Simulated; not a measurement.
# N on a two-dimensional sheet of SnO of the puckered type: a line through an energy map

One line of a two-coordinate grid on N on a two-dimensional sheet of SnO of the puckered type (4 atoms of substrate and one adsorbate in a 1 × 1 cell): position of N5 along the diagonal of the surface cell, from above Sn1 is varied, at height of N5 above the plane of Sn1 = 2.65 Å.

Method: DFT PBE+D3(BJ), scalar-relativistic, plane waves, PAW.

18 further runs of the same task are left out: 1 that didn't finish, 17 set aside as unsound or not needed.

### Step 1. The system as given

The structure is monoclinic, space group Pm (No. 6). The conventional cell has a = 3.936 Å, b = 3.377 Å, c = 19.664 Å, α = 90.00°, β = 90.00°, γ = 90.00°. Sn (site symmetry m) has 3 O at 2.14 to 2.17 Å and 1 N at 2.65 Å as nearest neighbours. Sn (site symmetry m) has 3 O at 2.14 to 2.17 Å as nearest neighbours. Around O (site symmetry m) lie 3 Sn at 2.14 to 2.17 Å. N (site symmetry m) is surrounded by 1 Sn at 2.65 Å.

Structure file:

```cif
data_structure
_symmetry_space_group_name_H-M 'Pm'
_symmetry_Int_Tables_number 6
_cell_length_a 3.9360
_cell_length_b 3.3768
_cell_length_c 19.6640
_cell_angle_alpha 90.000
_cell_angle_beta 90.000
_cell_angle_gamma 90.000
_cell_volume 261.36
loop_
_atom_site_label
_atom_site_type_symbol
_atom_site_symmetry_multiplicity
_atom_site_Wyckoff_symbol
_atom_site_fract_x
_atom_site_fract_y
_atom_site_fract_z
_atom_site_occupancy
Sn1 Sn 1 a 0.12879 0.00000 0.33889 1
Sn2 Sn 1 b 0.62879 0.50000 0.20342 1
O1 O 1 b 0.43121 0.50000 0.30502 1
O2 O 1 a 0.93121 0.00000 0.23729 1
N1 N 1 a 0.12879 0.00000 0.47366 1
```

This is the geometry of the first run shown, built on a cell relaxed beforehand with the same method.

### Step 2. Plan of the line

Atoms count from 1 in the order of the input.

N is moved along a line over the surface and along the normal, above a rigid substrate.

First coordinate, position of N5 along the diagonal of the surface cell, from above Sn1: 8 values from 0.00 to 4.54 Å, periodic. Second coordinate, height of N5 above the plane of Sn1: 8 values from 0.03 to 3.85 Å.

Nothing else is relaxed. Points are written as (first, second).

### Step 3. Grid point (0.00 Å, 2.65 Å)

A dipole layer in the vacuum cancels the field that periodic copies would set up if the slab's two faces differ.

The input, input.yaml:

```yaml
crystal:
  lattice:
    - [3.935969795, 0.0, 0.0]
    - [0.0, 3.3768435155, 0.0]
    - [0.0, 0.0, 19.664022116]
  atoms:
    - { symbol: Sn, position: [0.1287884791, 0.25, 0.3388941528] }
    - { symbol: Sn, position: [0.6287884791, 0.75, 0.2034171837] }
    - { symbol: O, position: [0.4312115209, 0.75, 0.3050244387] }
    - { symbol: O, position: [0.9312115209, 0.25, 0.2372868979] }
    - { symbol: "N", position: [0.1287884791, 0.25, 0.4736580371], spin: 3.0 }
basis:
  ecutwfc: 420
kpoints:
  mp_grid: { grid: [7, 8, 1] }
hamiltonian:
  xc: pbe
  pseudopotentials: { kind: paw, paw: { folder: soft_1 } }
  dispersion: d3bj
scf:
  occupations: { method: gaussian, width: 0.05 }
output:
  forces: true
  eigenvalues: true
  populations: true
  write_density: true
  write_potential: true
  elf: true
  volumetric_format: npy
magnetization:
  spin_polarized: true
efield:
  axis: 3
  dipole_correction: true
  ramp_width: 0.04
```

The run is started by

```console
$ dft run input.yaml --threads 1 --pin off --max-ram 3072MiB --backend cpu --events-out ev --progress --plain --runs-dir out
```

What it wrote, shortened:

```text
Warning: RAYON_NUM_THREADS=1 ignored (pool sized by the plan → 1); use --threads N
[...]
Pseudopotentials: kind: paw
Pseudopotential: Sn, paw, valence charge 14, recommended cutoff 420 eV (normal), <dir>
Pseudopotential: O, paw, valence charge 6, recommended cutoff 420 eV (normal), <dir>
Pseudopotential: N, paw, valence charge 5, recommended cutoff 420 eV (normal), <dir>
Functional definition: PBE
[...]
Crystal: 5 atoms, lattice volume = 261.358 Å³
Basis set: ecut = 420 eV, 5139 PW (Γ), exchange–correlation on 54×48×270 points (8 copies of the dense FFT grid, shifted against one another)
Bands: 29, of which v1, the nominal top of the filled ones, is band 23 counted from 1 (22 counted from 0)
Symmetry: 2 space group operations
k-points: 20 of 56 (time reversal used)
[...]
Starting moments: Σ|m| = 3 μB on 1 of 5 sites
[...]
WARN: The output density's exchange-correlation potential varies sharply where the density is thin. Do not read a vacuum level from v_tot or v_xc, or from such a field of the output density. On a cell that repeats whose density bears no net charge and no dipole along the vacuum's axis use [...]
Entropy (-TS):   -0.000001 eV (-0.000 meV/atom)
Fermi energy:    -0.843962 eV
Dipole field:    D = -0.085507 V/Å  (p = -0.123502 e·Å, saw-weighted, corrected)
Work function:   Φ+ = 6.0051 eV   Φ− = 4.3236 eV
Levels:          The Fermi level and band energies are counted from a zero that moves with the ramp; work functions are not
[...]
--- Forces (eV/Å), atoms counted from 1 ---
  atom   1  Sn    -0.00243851     0.00000000     0.05264645
  atom   2  Sn     0.03206909     0.00000000    -0.03130891
  atom   3  O      0.00765676     0.00000000     0.19504234
  atom   4  O     -0.11234336     0.00000000    -0.26908783
  atom   5  N      0.07506208     0.00000000     0.05273507
[...]
--- Band table (eV; the first three rows and the last of 40) ---
[...]
--- Löwdin populations: 5 sites ---
  site symbol       q [e]    m [muB]
     0     Sn     13.0268     0.1367
     1     Sn     13.1521     0.0226
     2      O      6.7718     0.0587
     3      O      6.7770     0.0616
     4      N      5.1231     2.7153
  spilling = 0.003318 (of n_electrons = 45.000000)
```

Wall time 47 s (1 thread of Arm Neoverse V2, shared host); peak memory 0.53 GiB.

From the log: gap on the mesh 0.25 eV (a mesh can miss band crossings, so it may be none); dipole along +c -0.124 e·Å per cell.

Per atom:

```tsv
atom	moment in the atom's sphere (μB)	Löwdin electrons
Sn1	0.05	13.03
Sn2	0.00	13.15
O3	0.06	6.77
O4	0.06	6.78
N5	2.37	5.12
```

Density in a lattice plane of the grid's cell (edges 3.94 and 19.66 Å, at 0.250 of the third edge), which holds Sn and O and N.

Ten even steps from '0' (0.00 e/Å³) to '9' (9.45 e/Å³):
```
000000
000000
000000
000000
000000
000000
000000
000000
000000
010000
120000
000000
491000
010000
400003
000000
000000
000000
000000
000000
```
Columns run along the first of these edges and rows up along the second, over one cell in 6 and 20 even steps from the bottom left corner. Atoms in the plane (fractional): Sn at (0.13, 0.34), O at (0.93, 0.24), N at (0.13, 0.47).

ELF in the same plane.

Ten even steps from '0' (0.00) to '9' (0.88):
```
000000
000000
000000
000000
000000
000000
000000
000000
453001
999206
998104
443004
103115
221002
860058
940127
000110
000000
000000
000000
```
Columns run along the first of these edges and rows up along the second, over one cell in 6 and 20 even steps from the bottom left corner. Atoms in the plane (fractional): Sn at (0.13, 0.34), O at (0.93, 0.24), N at (0.13, 0.47).

Both are smooth fields of the valence electrons: close to the nuclei they are not physical.

Spin density (up less down) in a lattice plane of the grid's cell (edges 3.94 and 19.66 Å, at 0.250 of the third edge), which holds Sn and O and N.

Ten even steps from ' ' (-0.01 e/Å³) to '@' (1.06 e/Å³):
```
            
            
            
            
            
            
            
            
            
--##..      
==@@..      
            
            
            
..          
            
            
            
            
            
```
Columns run along the first of these edges and rows up along the second, over one cell in 6 and 20 even steps from the bottom left corner. Atoms in the plane (fractional): Sn at (0.13, 0.34), O at (0.93, 0.24), N at (0.13, 0.47).

Maxima of ELF outside the ion cores: 0.93 outside the outer layer, 1.9 Å from Sn; 0.90 in the shell around N, 0.7 Å from N; 0.86 beside O, off the lines to its neighbours, 0.6 Å from O.

### Step 4. Point (0.65 Å, 2.65 Å)

Changes to input.yaml since step 3:

```diff
@@ -10,3 +10,3 @@
     - { symbol: O, position: [0.9312115209, 0.25, 0.2372868979] }
-    - { symbol: "N", position: [0.1287884791, 0.25, 0.4736580371], spin: 3.0 }
+    - { symbol: "N", position: [0.2537884791, 0.375, 0.4736580371], spin: 3.0 }
 basis:
@@ -25,6 +25,2 @@
   populations: true
-  write_density: true
-  write_potential: true
-  elf: true
-  volumetric_format: npy
 magnetization:
```

The run is started by

```console
$ dft run input.yaml --threads 1 --pin off --max-ram 3072MiB --backend cpu --events-out ev --progress --plain --runs-dir out
```

What it wrote:

```text
[... 53 lines left out ...]
SCF 1 converged in 16 iterations: F = -13562.778048 eV  dr2 = 2.17e-9
SCF converged after 16 iterations
an eigenvalue changed by more than its tolerance at an iteration that met the thresholds in force, so the SCF went on 1 time: the last check found none over its tolerance
Magnetization: 3.0000 μB (24.0000 up, 21.0000 down)
Absolute magnetization: 3.0357 μB (∫|ρ↑−ρ↓|, with the PAW one-centre terms)
Spin contamination: 0.0073 ħ² per cell (⟨S²⟩ above its minimum at these occupations)
Per-site moments (μB) at R_I (Å): [(0.04086245090153721, 0.8844045710257744), (0.002263846789364465, 0.8844045717816779), (0.049620538474736325, 0.8844045717816779), (0.055137638634075385, 0.8844045710257744), (2.4360250981099734, 1.1253566488081628)]
Free energy (F): -13562.778048 eV
Harris-Foulkes:  -13562.778048 eV  (|F-HF|=1.17e-9)
Internal energy: -13562.778048 eV  (E = F + TS)
E sigma→0 (E₀):  -13562.778048 eV
Fermi energy:    -0.906521 eV
Dipole field:    D = -0.077872 V/Å  (p = -0.112475 e·Å, saw-weighted, corrected)
Work function:   Φ+ = 5.9600 eV   Φ− = 4.4286 eV
Levels:          The Fermi level and band energies are counted from a zero that moves with the ramp; work functions are not
--- Per-component energies (eV) ---
  E_band       = -631.874769
  E_kinetic    = 786.872498
  E_local      = -25698.064820  (includes V_loc(G=0)·N_el)
  E_nonlocal   = 433.810911
  E_hartree    = 12505.560240
  E_xc         = -449.486509
  E_vxc        = -411.401254  (∫ρ·V_xc dr)
  E_paw        = -9190.207574  (= ΣΔE_a)
  E_vpaw       = -751.131316  (= ΣTr[D̂ρ^β])
  E_aug_tail   = 0.002776  (compensation charges beyond the density's cutoff)
  E_efield     = 0.004379  (sawtooth field / dipole correction)
  E_vefield    = -3.083940  (∫n·V_field dr)
  E_ewald      = 8049.409499
  E_disp       = -0.679449  (pairwise vdW)
  E_smearing   = -0.000000  (= −TS)
  E_closure    = 0.000000  (closes the sum)
  Σ components = -13562.778048   (vs F -13562.778048, Δ=0.00e0)
--- Forces (eV/Å), atoms counted from 1 ---
  atom   1  Sn     0.03483709    -0.00180480     0.22771023
  atom   2  Sn     0.02020298    -0.00200540    -0.00205183
  atom   3  O     -0.02474223    -0.02883596     0.12749928
  atom   4  O     -0.08729781     0.01556080    -0.23335052
  atom   5  N      0.05700191     0.01709139    -0.11980918
  max |Σ_I F_I| component: 6.03e-6 eV/Å
--- Band table (eV; the first three rows and the last of 58) ---
  k-point 0 ↑: bands = ["-22.4272", "-22.1196", "-22.0513", "-22.0185", "-21.9848", "-21.9649", "-21.9307", "-21.9206", "-21.8826", "-21.8683", "-20.0958", "-18.2889", "-15.1597", "-8.8259", "-6.2187", "-5.5798", "-5.1801", "-5.0258", "-3.8942", "-3.6171", "-3.3632", "-3.1491", "-2.9771", "-1.6070", "1.7882", "2.6863", "3.4335", "4.0098", "4.2940"]
  k-point 1 ↑: bands = ["-22.4214", "-22.1103", "-22.0526", "-22.0412", "-21.9923", "-21.9646", "-21.9315", "-21.9220", "-21.8899", "-21.8802", "-19.9523", "-18.2793", "-15.1319", "-8.8267", "-6.3415", "-5.7275", "-5.3549", "-4.9028", "-3.8394", "-3.5804", "-3.3363", "-3.1759", "-3.0715", "-1.5803", "1.9943", "2.9811", "3.6446", "4.1087", "4.2436"]
  k-point 2 ↑: bands = ["-22.4154", "-22.1962", "-22.0333", "-22.0160", "-21.9997", "-21.9702", "-21.9435", "-21.9219", "-21.9066", "-21.8725", "-19.5873", "-18.2893", "-15.0634", "-8.8381", "-7.0285", "-5.6320", "-5.5826", "-4.6021", "-3.7664", "-3.6031", "-3.5480", "-3.2910", "-2.7979", "-1.5102", "2.1216", "2.9237", "3.3801", "3.9904", "4.6489"]
  k-point 28 ↓: bands = ["-22.3143", "-22.2500", "-22.0154", "-22.0055", "-21.9794", "-21.9714", "-21.8961", "-21.8886", "-21.8815", "-21.8723", "-19.1584", "-18.7844", "-11.0560", "-8.3133", "-7.8450", "-5.2165", "-4.9220", "-4.0387", "-3.8359", "-2.6192", "-2.4586", "-0.3529", "0.3292", "1.0310", "1.2130", "1.8705", "3.7155", "5.1617", "5.3867"]
--- Löwdin populations: 5 sites ---
  site symbol       q [e]    m [muB]
     0     Sn     13.0462     0.1246
     1     Sn     13.1515     0.0172
     2      O      6.7721     0.0481
     3      O      6.7766     0.0581
     4      N      5.1063     2.7482
  spilling = 0.003271 (of n_electrons = 45.000000)
```

Run time: 76 s. Hardware: 1 thread of Arm Neoverse V2, shared host; peak memory 0.61 GiB.

Read from this run: gap on the mesh 0.57 eV (a mesh can miss band crossings, so it may be none); dipole along +c -0.112 e·Å per cell.

(Continued in part 2 of 4.)
